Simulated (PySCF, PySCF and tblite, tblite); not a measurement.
# C₆H₉N: a scan of pyramidal angle, part 3 of 4

PySCF and tblite. Atoms count from 0. The steps go on from the part before.

### 14 Couplings, coordinate held at 38.1: B3LYP/pcJ-1+6-31G*

The job: settings as JSON, then the geometry in Å.

```
{"job": {"kind": "j", "xc": "B3LYP", "basis": {"default": "6-31G*", "H": "pcJ-1", "N": "pcJ-1"}, "nuclei": ["H", "N"], "every": 2, "pop": false}, "charge": 0, "multiplicity": 1}
C      2.911139     0.299677    -0.503984
C      2.009116    -0.621004    -0.164061
C      0.598542    -0.426347    -0.240676
C     -0.513786    -1.159686    -0.022270
N     -1.426520    -0.215780    -0.537168
C     -2.527862     0.203236     0.300943
C     -0.278978     0.719693    -0.689435
H      2.614551     1.263999    -0.881477
H      3.968035     0.118167    -0.419561
H      2.325437    -1.585857     0.213367
H     -0.753550    -2.145046     0.332926
H     -2.195521     0.590074     1.273018
H     -3.093859     0.980195    -0.214068
H     -3.182027    -0.651781     0.471483
H     -0.157020     1.069793    -1.714209
H     -0.319671     1.566369    -0.004687
```

What it wrote:

```text
coarse grid: 13160 points
cycle   1  E = -288.7181510686  dE =  1.000e+00  |g| = 4.268e-01  |ddm| = 3.593e+00
cycle   2  E = -288.7025385158  dE =  1.561e-02  |g| = 4.875e-01  |ddm| = 1.005e+00
cycle   3  E = -288.7649937627  dE = -6.246e-02  |g| = 1.427e-01  |ddm| = 6.253e-01
cycle   4  E = -288.7702246458  dE = -5.231e-03  |g| = 4.541e-02  |ddm| = 1.875e-01
cycle   5  E = -288.7707055655  dE = -4.809e-04  |g| = 1.457e-02  |ddm| = 5.273e-02
cycle   6  E = -288.7707452395  dE = -3.967e-05  |g| = 4.521e-03  |ddm| = 1.350e-02
cycle   7  E = -288.7707494372  dE = -4.198e-06  |g| = 4.654e-04  |ddm| = 3.795e-03
final grid: 126592 points
cycle   8  E = -288.7297684004  dE = -4.262e-05  |g| = 6.742e-03  |ddm| = 2.635e-02
cycle   9  E = -288.7297671362  dE =  1.264e-06  |g| = 7.085e-03  |ddm| = 1.409e-02
cycle  10  E = -288.7297805400  dE = -1.340e-05  |g| = 4.611e-04  |ddm| = 7.477e-03
cycle  11  E = -288.7297805648  dE = -2.475e-08  |g| = 3.305e-04  |ddm| = 8.051e-04
cycle  12  E = -288.7297805915  dE = -2.670e-08  |g| = 1.260e-04  |ddm| = 4.300e-04
cycle  13  E = -288.7297805953  dE = -3.826e-09  |g| = 1.847e-05  |ddm| = 1.244e-04
cycle  14  E = -288.7297805954  dE = -7.446e-11  |g| = 5.885e-06  |ddm| = 2.044e-05
converged SCF energy = -288.7297805954

Indirect spin-spin couplings (Hz)
  i      j    bonds     total        FC       PSO       DSO        SD
  4 N    7 H    5      1.045     0.995    -0.031     0.062     0.019
  4 N    8 H    5      1.029     1.045    -0.107     0.117    -0.026
  4 N    9 H    4     -0.184    -0.197    -0.127     0.130     0.010
  4 N   10 H    2     -5.792    -6.053     0.179     0.143    -0.061
  4 N   11 H    2      0.486     0.580    -0.195     0.068     0.032
  4 N   12 H    2     -2.655    -2.598    -0.052     0.025    -0.030
  4 N   13 H    2     -1.506    -1.382    -0.117     0.026    -0.034
  4 N   14 H    2     -1.382    -1.244    -0.144     0.028    -0.022
  4 N   15 H    2     -0.055     0.362    -0.403     0.056    -0.069
  7 H    8 H    2     -0.252     0.428     2.879    -3.559         -
  7 H    9 H    3     16.799    18.378     1.708    -3.286         -
  7 H   10 H    5      0.649     1.089     0.841    -1.280         -
  7 H   11 H    7     -0.373    -0.299     0.182    -0.256         -
  7 H   13 H    7     -0.275    -0.068     0.582    -0.789         -
  7 H   14 H    5      1.039     0.670    -0.881     1.251         -
  7 H   15 H    5      1.049     0.794    -0.637     0.893         -
  8 H    9 H    3     11.935    12.430     0.221    -0.715         -
  8 H   10 H    5      0.738     1.079     0.692    -1.033         -
  8 H   11 H    7     -0.523    -0.314     0.421    -0.630         -
  8 H   13 H    7     -0.318    -0.071     0.579    -0.826         -
  8 H   14 H    5      0.307     0.663     0.598    -0.953         -
  8 H   15 H    5      0.425     0.791     0.609    -0.975         -
  9 H   10 H    4     -0.239    -0.296    -0.193     0.250         -
  9 H   12 H    6     -0.325    -0.042     0.792    -1.075         -
  9 H   14 H    4     -1.551    -1.005     1.022    -1.568         -
  9 H   15 H    4     -1.496    -0.972     0.985    -1.510         -
 10 H   12 H    4     -1.033    -0.568     1.385    -1.850         -
 10 H   13 H    4      0.179     0.022    -0.361     0.518         -
 10 H   14 H    4     -0.504     0.239     1.596    -2.339         -
 10 H   15 H    4     -2.701    -1.966     1.496    -2.231         -
 11 H   12 H    2    -10.223    -9.574     1.855    -2.504         -
 11 H   13 H    2    -12.232   -11.595     1.834    -2.471         -
 11 H   14 H    4     -0.596    -0.193     1.171    -1.574         -
 11 H   15 H    4      0.267    -0.191    -1.104     1.562         -
 12 H   13 H    2    -15.039   -14.356     1.930    -2.613         -
 12 H   14 H    4      0.418     0.513     0.271    -0.366         -
 12 H   15 H    4      0.176     0.094    -0.192     0.274         -
 13 H   14 H    4     -0.199     0.199     1.439    -1.837         -
 13 H   15 H    4     -0.311     0.133     1.267    -1.711         -
 14 H   15 H    2    -12.789   -12.305     1.752    -2.236         -
```

Wall time 35 s (1 thread of Arm Neoverse V1, shared host); peak memory 1 GiB.

In short: HOMO -5.18 eV, LUMO -0.48 eV; dipole 1.04 D.

### 15 Couplings, coordinate held at -0: B3LYP/pcJ-1+6-31G*

The job: settings as JSON, then the geometry in Å.

```
{"job": {"kind": "j", "xc": "B3LYP", "basis": {"default": "6-31G*", "H": "pcJ-1", "N": "pcJ-1"}, "nuclei": ["H", "N"], "every": 2, "pop": false}, "charge": 0, "multiplicity": 1}
C      2.984334     0.244896    -0.639927
C      2.062493    -0.671323    -0.328790
C      0.676530    -0.412317    -0.189438
C     -0.446726    -1.109832     0.143085
N     -1.299171    -0.044513     0.015715
C     -2.694158     0.174458     0.171142
C     -0.192154     0.827777    -0.359404
H      2.718123     1.274766    -0.808547
H      4.025327    -0.008235    -0.732030
H      2.357249    -1.700429    -0.160706
H     -0.705587    -2.113840     0.424873
H     -2.883034     1.028684     0.830577
H     -3.185927     0.370926    -0.791066
H     -3.144951    -0.712842     0.614696
H     -0.268043     1.219886    -1.373831
H     -0.015839     1.639059     0.347064
```

What it wrote:

```text
coarse grid: 13160 points
cycle   1  E = -288.6930096791  dE =  1.090e+00  |g| = 4.780e-01  |ddm| = 3.631e+00
cycle   2  E = -288.6112707813  dE =  8.174e-02  |g| = 7.092e-01  |ddm| = 1.360e+00
cycle   3  E = -288.7498872485  dE = -1.386e-01  |g| = 2.179e-01  |ddm| = 9.783e-01
cycle   4  E = -288.7624536278  dE = -1.257e-02  |g| = 4.066e-02  |ddm| = 2.672e-01
cycle   5  E = -288.7627290277  dE = -2.754e-04  |g| = 2.294e-02  |ddm| = 5.060e-02
cycle   6  E = -288.7628439366  dE = -1.149e-04  |g| = 2.874e-03  |ddm| = 1.839e-02
cycle   7  E = -288.7628456006  dE = -1.664e-06  |g| = 9.254e-04  |ddm| = 3.016e-03
final grid: 126592 points
cycle   8  E = -288.7218857028  dE = -4.414e-05  |g| = 6.584e-03  |ddm| = 2.950e-02
cycle   9  E = -288.7218831854  dE =  2.517e-06  |g| = 7.366e-03  |ddm| = 1.357e-02
cycle  10  E = -288.7218969686  dE = -1.378e-05  |g| = 1.276e-03  |ddm| = 7.332e-03
cycle  11  E = -288.7218973229  dE = -3.543e-07  |g| = 3.244e-04  |ddm| = 1.329e-03
cycle  12  E = -288.7218973412  dE = -1.832e-08  |g| = 1.671e-04  |ddm| = 4.235e-04
cycle  13  E = -288.7218973482  dE = -6.960e-09  |g| = 3.291e-05  |ddm| = 1.865e-04
cycle  14  E = -288.7218973485  dE = -2.631e-10  |g| = 1.496e-05  |ddm| = 5.176e-05
converged SCF energy = -288.7218973485

Indirect spin-spin couplings (Hz)
  i      j    bonds     total        FC       PSO       DSO        SD
  4 N    7 H    5      0.673     0.619    -0.023     0.061     0.016
  4 N    8 H    5      0.616     0.640    -0.119     0.116    -0.021
  4 N    9 H    4      0.272     0.228    -0.141     0.129     0.056
  4 N   10 H    2     -3.199    -3.579     0.251     0.148    -0.019
  4 N   11 H    2      0.807     0.900    -0.088     0.031    -0.036
  4 N   12 H    2      0.510     0.574    -0.087     0.038    -0.015
  4 N   13 H    2      1.423     1.604    -0.140     0.021    -0.061
  4 N   14 H    2      1.276     1.471    -0.203     0.038    -0.029
  4 N   15 H    2      1.246     1.440    -0.202     0.037    -0.029
  7 H    8 H    2     -0.230     0.386     2.943    -3.560         -
  7 H    9 H    3     16.412    17.970     1.719    -3.277         -
  7 H   10 H    5      0.756     1.194     0.836    -1.274         -
  7 H   11 H    7     -1.082    -1.000     0.268    -0.350         -
  7 H   12 H    7     -1.559    -1.452     0.326    -0.433         -
  7 H   13 H    7     -0.266    -0.072     0.548    -0.742         -
  7 H   14 H    5      0.850     0.561    -0.684     0.972         -
  7 H   15 H    5      0.890     0.566    -0.770     1.094         -
  8 H    9 H    3     11.883    12.358     0.205    -0.681         -
  8 H   10 H    5      0.851     1.187     0.691    -1.026         -
  8 H   11 H    7     -1.250    -1.034     0.510    -0.725         -
  8 H   12 H    7     -1.742    -1.524     0.513    -0.731         -
  8 H   13 H    7     -0.300    -0.067     0.545    -0.778         -
  8 H   14 H    5      0.180     0.540     0.607    -0.968         -
  8 H   15 H    5      0.179     0.539     0.607    -0.967         -
  9 H   10 H    4     -0.271    -0.320    -0.177     0.227         -
  9 H   11 H    6      0.192     0.445     0.691    -0.943         -
  9 H   12 H    6      0.319     0.556     0.644    -0.881         -
  9 H   14 H    4     -1.441    -0.912     0.994    -1.523         -
  9 H   15 H    4     -1.505    -0.961     1.019    -1.563         -
 10 H   12 H    4      0.485     0.786     0.926    -1.227         -
 10 H   13 H    4      0.195    -0.018    -0.512     0.725         -
 10 H   14 H    4     -1.728    -0.984     1.549    -2.293         -
 10 H   15 H    4     -1.620    -0.877     1.550    -2.293         -
 11 H   12 H    2    -11.115   -10.500     1.923    -2.539         -
 11 H   13 H    2    -15.419   -14.744     1.916    -2.592         -
 11 H   14 H    4     -0.152     0.049     0.606    -0.807         -
 12 H   13 H    2    -14.289   -13.631     1.923    -2.582         -
 12 H   15 H    4     -0.166     0.112     0.856    -1.134         -
 13 H   14 H    4     -1.110    -0.701     1.363    -1.772         -
 13 H   15 H    4     -0.926    -0.558     1.227    -1.596         -
 14 H   15 H    2    -12.673   -12.203     1.813    -2.283         -
```

It took 35 s on 1 thread of Arm Neoverse V1, shared host; peak memory 0.85 GiB.

Key values: HOMO -4.38 eV, LUMO -0.01 eV; dipole 2.35 D.

### 16 Couplings, coordinate held at -38.1: B3LYP/pcJ-1+6-31G*

The job: settings as JSON, then the geometry in Å.

```
{"job": {"kind": "j", "xc": "B3LYP", "basis": {"default": "6-31G*", "H": "pcJ-1", "N": "pcJ-1"}, "nuclei": ["H", "N"], "every": 2, "pop": false}, "charge": 0, "multiplicity": 1}
C      2.870518     0.219014    -0.806508
C      1.973249    -0.690387    -0.426076
C      0.623284    -0.386826    -0.080984
C     -0.457266    -1.058746     0.370463
N     -1.259321     0.076963     0.607401
C     -2.568877     0.134132    -0.003135
C     -0.175893     0.893879    -0.004235
H      2.620624     1.265457    -0.860629
H      3.877823    -0.051353    -1.070054
H      2.241417    -1.738744    -0.376415
H     -0.718324    -2.077117     0.592737
H     -3.024435     1.100031     0.217565
H     -2.533833    -0.002348    -1.091650
H     -3.189539    -0.651881     0.426914
H     -0.452409     1.324536    -0.966272
H      0.191254     1.671723     0.665032
```

What it wrote:

```text
coarse grid: 13160 points
cycle   1  E = -288.7175797581  dE =  9.998e-01  |g| = 4.270e-01  |ddm| = 3.593e+00
cycle   2  E = -288.7019033220  dE =  1.568e-02  |g| = 4.879e-01  |ddm| = 1.005e+00
cycle   3  E = -288.7644612819  dE = -6.256e-02  |g| = 1.428e-01  |ddm| = 6.257e-01
cycle   4  E = -288.7697005538  dE = -5.239e-03  |g| = 4.539e-02  |ddm| = 1.875e-01
cycle   5  E = -288.7701807819  dE = -4.802e-04  |g| = 1.458e-02  |ddm| = 5.267e-02
cycle   6  E = -288.7702205091  dE = -3.973e-05  |g| = 4.519e-03  |ddm| = 1.349e-02
cycle   7  E = -288.7702247018  dE = -4.193e-06  |g| = 4.655e-04  |ddm| = 3.794e-03
final grid: 126592 points
cycle   8  E = -288.7297849161  dE = -4.540e-05  |g| = 6.746e-03  |ddm| = 2.832e-02
cycle   9  E = -288.7297836631  dE =  1.253e-06  |g| = 7.096e-03  |ddm| = 1.394e-02
cycle  10  E = -288.7297971363  dE = -1.347e-05  |g| = 4.772e-04  |ddm| = 7.501e-03
cycle  11  E = -288.7297971720  dE = -3.569e-08  |g| = 2.785e-04  |ddm| = 7.219e-04
cycle  12  E = -288.7297971896  dE = -1.758e-08  |g| = 8.920e-05  |ddm| = 3.004e-04
cycle  13  E = -288.7297971912  dE = -1.685e-09  |g| = 2.288e-05  |ddm| = 8.812e-05
cycle  14  E = -288.7297971914  dE = -1.098e-10  |g| = 7.905e-06  |ddm| = 2.697e-05
converged SCF energy = -288.7297971914

Indirect spin-spin couplings (Hz)
  i      j    bonds     total        FC       PSO       DSO        SD
  4 N    7 H    5      1.044     0.994    -0.031     0.062     0.019
  4 N    8 H    5      1.029     1.045    -0.107     0.117    -0.025
  4 N    9 H    4     -0.184    -0.197    -0.128     0.130     0.011
  4 N   10 H    2     -5.798    -6.059     0.179     0.143    -0.061
  4 N   11 H    2     -2.643    -2.585    -0.053     0.025    -0.030
  4 N   12 H    2      0.485     0.579    -0.194     0.068     0.032
  4 N   13 H    2     -1.523    -1.399    -0.116     0.026    -0.034
  4 N   14 H    2     -0.055     0.362    -0.403     0.056    -0.069
  4 N   15 H    2     -1.383    -1.245    -0.144     0.028    -0.022
  7 H    8 H    2     -0.251     0.428     2.878    -3.558         -
  7 H    9 H    3     16.800    18.378     1.708    -3.286         -
  7 H   10 H    5      0.648     1.088     0.841    -1.281         -
  7 H   12 H    7     -0.373    -0.299     0.183    -0.257         -
  7 H   13 H    7     -0.275    -0.068     0.582    -0.789         -
  7 H   14 H    5      1.049     0.793    -0.639     0.895         -
  7 H   15 H    5      1.041     0.670    -0.884     1.255         -
  8 H    9 H    3     11.925    12.420     0.222    -0.717         -
  8 H   10 H    5      0.738     1.079     0.693    -1.034         -
  8 H   12 H    7     -0.523    -0.314     0.422    -0.631         -
  8 H   13 H    7     -0.318    -0.071     0.579    -0.826         -
  8 H   14 H    5      0.424     0.790     0.610    -0.976         -
  8 H   15 H    5      0.308     0.663     0.597    -0.951         -
  9 H   10 H    4     -0.239    -0.295    -0.192     0.248         -
  9 H   11 H    6     -0.324    -0.041     0.792    -1.075         -
  9 H   14 H    4     -1.497    -0.972     0.987    -1.511         -
  9 H   15 H    4     -1.549    -1.003     1.021    -1.567         -
 10 H   11 H    4     -1.036    -0.571     1.386    -1.851         -
 10 H   13 H    4      0.176     0.021    -0.357     0.512         -
 10 H   14 H    4     -2.707    -1.973     1.496    -2.230         -
 10 H   15 H    4     -0.495     0.248     1.596    -2.340         -
 11 H   12 H    2    -10.246    -9.597     1.856    -2.504         -
 11 H   13 H    2    -15.057   -14.375     1.929    -2.612         -
 11 H   14 H    4      0.180     0.095    -0.197     0.281         -
 11 H   15 H    4      0.419     0.513     0.268    -0.362         -
 12 H   13 H    2    -12.206   -11.568     1.836    -2.473         -
 12 H   14 H    4      0.272    -0.185    -1.102     1.559         -
 12 H   15 H    4     -0.594    -0.191     1.172    -1.575         -
 13 H   14 H    4     -0.309     0.136     1.267    -1.712         -
 13 H   15 H    4     -0.202     0.195     1.437    -1.835         -
 14 H   15 H    2    -12.774   -12.291     1.752    -2.236         -
```

Wall time 59 s (1 thread of Arm Neoverse V1, shared host); peak memory 0.87 GiB.

This run: HOMO -5.18 eV, LUMO -0.48 eV; dipole 1.04 D.

### 17 Couplings, coordinate held at 21.9: B3LYP/pcJ-1+6-31G*

The job: settings as JSON, then the geometry in Å.

```
{"job": {"kind": "j", "xc": "B3LYP", "basis": {"default": "6-31G*", "H": "pcJ-1", "N": "pcJ-1"}, "nuclei": ["H", "N"], "every": 2, "pop": false}, "charge": 0, "multiplicity": 1}
C      2.966677     0.263806    -0.612312
C      2.060291    -0.642860    -0.238888
C      0.661261    -0.408486    -0.177792
C     -0.460032    -1.121556     0.111908
N     -1.346171    -0.130102    -0.260685
C     -2.651322     0.185951     0.224555
C     -0.225160     0.779311    -0.517530
H      2.677067     1.256332    -0.914085
H      4.018308     0.039598    -0.631088
H      2.375254    -1.635953     0.058448
H     -0.707610    -2.108923     0.454778
H     -2.632748     0.728530     1.181056
H     -3.172106     0.801947    -0.510992
H     -3.207159    -0.740613     0.364024
H     -0.192512     1.143642    -1.543922
H     -0.171800     1.613429     0.182199
```

What it wrote:

```text
coarse grid: 13160 points
cycle   1  E = -288.7056878053  dE =  1.059e+00  |g| = 4.563e-01  |ddm| = 3.616e+00
cycle   2  E = -288.6555375758  dE =  5.015e-02  |g| = 6.141e-01  |ddm| = 1.223e+00
cycle   3  E = -288.7569669528  dE = -1.014e-01  |g| = 1.978e-01  |ddm| = 8.511e-01
cycle   4  E = -288.7674334660  dE = -1.047e-02  |g| = 4.043e-02  |ddm| = 2.437e-01
cycle   5  E = -288.7677319500  dE = -2.985e-04  |g| = 2.010e-02  |ddm| = 4.861e-02
cycle   6  E = -288.7678167299  dE = -8.478e-05  |g| = 3.324e-03  |ddm| = 1.628e-02
cycle   7  E = -288.7678189680  dE = -2.238e-06  |g| = 6.622e-04  |ddm| = 3.245e-03
final grid: 126592 points
cycle   8  E = -288.7263397649  dE = -4.429e-05  |g| = 6.532e-03  |ddm| = 2.859e-02
cycle   9  E = -288.7263386034  dE =  1.161e-06  |g| = 6.869e-03  |ddm| = 1.394e-02
cycle  10  E = -288.7263511674  dE = -1.256e-05  |g| = 7.623e-04  |ddm| = 7.346e-03
cycle  11  E = -288.7263512701  dE = -1.027e-07  |g| = 3.581e-04  |ddm| = 9.130e-04
cycle  12  E = -288.7263512965  dE = -2.643e-08  |g| = 1.182e-04  |ddm| = 3.756e-04
cycle  13  E = -288.7263512998  dE = -3.285e-09  |g| = 2.501e-05  |ddm| = 1.282e-04
cycle  14  E = -288.7263512999  dE = -1.248e-10  |g| = 1.401e-05  |ddm| = 4.101e-05
converged SCF energy = -288.7263512999

Indirect spin-spin couplings (Hz)
  i      j    bonds     total        FC       PSO       DSO        SD
  4 N    7 H    5      1.035     0.980    -0.025     0.061     0.019
  4 N    8 H    5      1.008     1.030    -0.115     0.116    -0.022
  4 N   10 H    2     -4.258    -4.608     0.235     0.147    -0.032
  4 N   11 H    2      1.712     1.802    -0.152     0.055     0.007
  4 N   12 H    2     -1.115    -1.059    -0.038     0.020    -0.039
  4 N   13 H    2      0.270     0.422    -0.121     0.020    -0.052
  4 N   14 H    2      0.134     0.265    -0.137     0.031    -0.024
  4 N   15 H    2      0.929     1.230    -0.303     0.046    -0.044
  7 H    8 H    2     -0.268     0.372     2.920    -3.559         -
  7 H    9 H    3     16.553    18.119     1.715    -3.281         -
  7 H   10 H    5      0.719     1.158     0.838    -1.277         -
  7 H   11 H    7     -1.349    -1.256     0.267    -0.361         -
  7 H   12 H    7     -0.277    -0.191     0.303    -0.389         -
  7 H   13 H    7     -0.323    -0.128     0.562    -0.758         -
  7 H   14 H    5      0.931     0.581    -0.830     1.180         -
  7 H   15 H    5      0.963     0.699    -0.643     0.907         -
  8 H    9 H    3     11.909    12.392     0.210    -0.693         -
  8 H   10 H    5      0.813     1.150     0.692    -1.030         -
  8 H   11 H    7     -1.537    -1.323     0.474    -0.688         -
  8 H   12 H    7     -0.390    -0.170     0.542    -0.761         -
  8 H   13 H    7     -0.366    -0.130     0.558    -0.794         -
  8 H   14 H    5      0.207     0.561     0.596    -0.950         -
  8 H   15 H    5      0.319     0.687     0.617    -0.985         -
  9 H   10 H    4     -0.264    -0.313    -0.179     0.229         -
  9 H   11 H    6      0.289     0.505     0.553    -0.769         -
  9 H   12 H    6     -0.179     0.084     0.756    -1.019         -
  9 H   14 H    4     -1.497    -0.956     1.009    -1.550         -
  9 H   15 H    4     -1.496    -0.963     1.004    -1.537         -
 10 H   11 H    4      0.568     0.803     0.696    -0.931         -
 10 H   12 H    4     -0.747    -0.331     1.290    -1.706         -
 10 H   13 H    4      0.256     0.072    -0.440     0.624         -
 10 H   14 H    4     -0.855    -0.114     1.596    -2.338         -
 10 H   15 H    4     -2.461    -1.727     1.506    -2.240         -
 11 H   12 H    2    -10.543    -9.904     1.902    -2.541         -
 11 H   13 H    2    -13.327   -12.681     1.891    -2.537         -
 11 H   14 H    4     -0.298     0.037     1.027    -1.362         -
 11 H   15 H    4      0.304     0.052    -0.629     0.882         -
 12 H   13 H    2    -15.417   -14.719     1.942    -2.639         -
 13 H   14 H    4     -0.743    -0.372     1.330    -1.700         -
 13 H   15 H    4     -1.010    -0.596     1.305    -1.719         -
 14 H   15 H    2    -12.595   -12.111     1.795    -2.278         -
```

It took 66 s on 1 thread of Arm Neoverse V1, shared host; peak memory 0.87 GiB.

Key values: HOMO -4.62 eV, LUMO -0.19 eV; dipole 1.81 D.

(Part 3 of 4 ends here.)
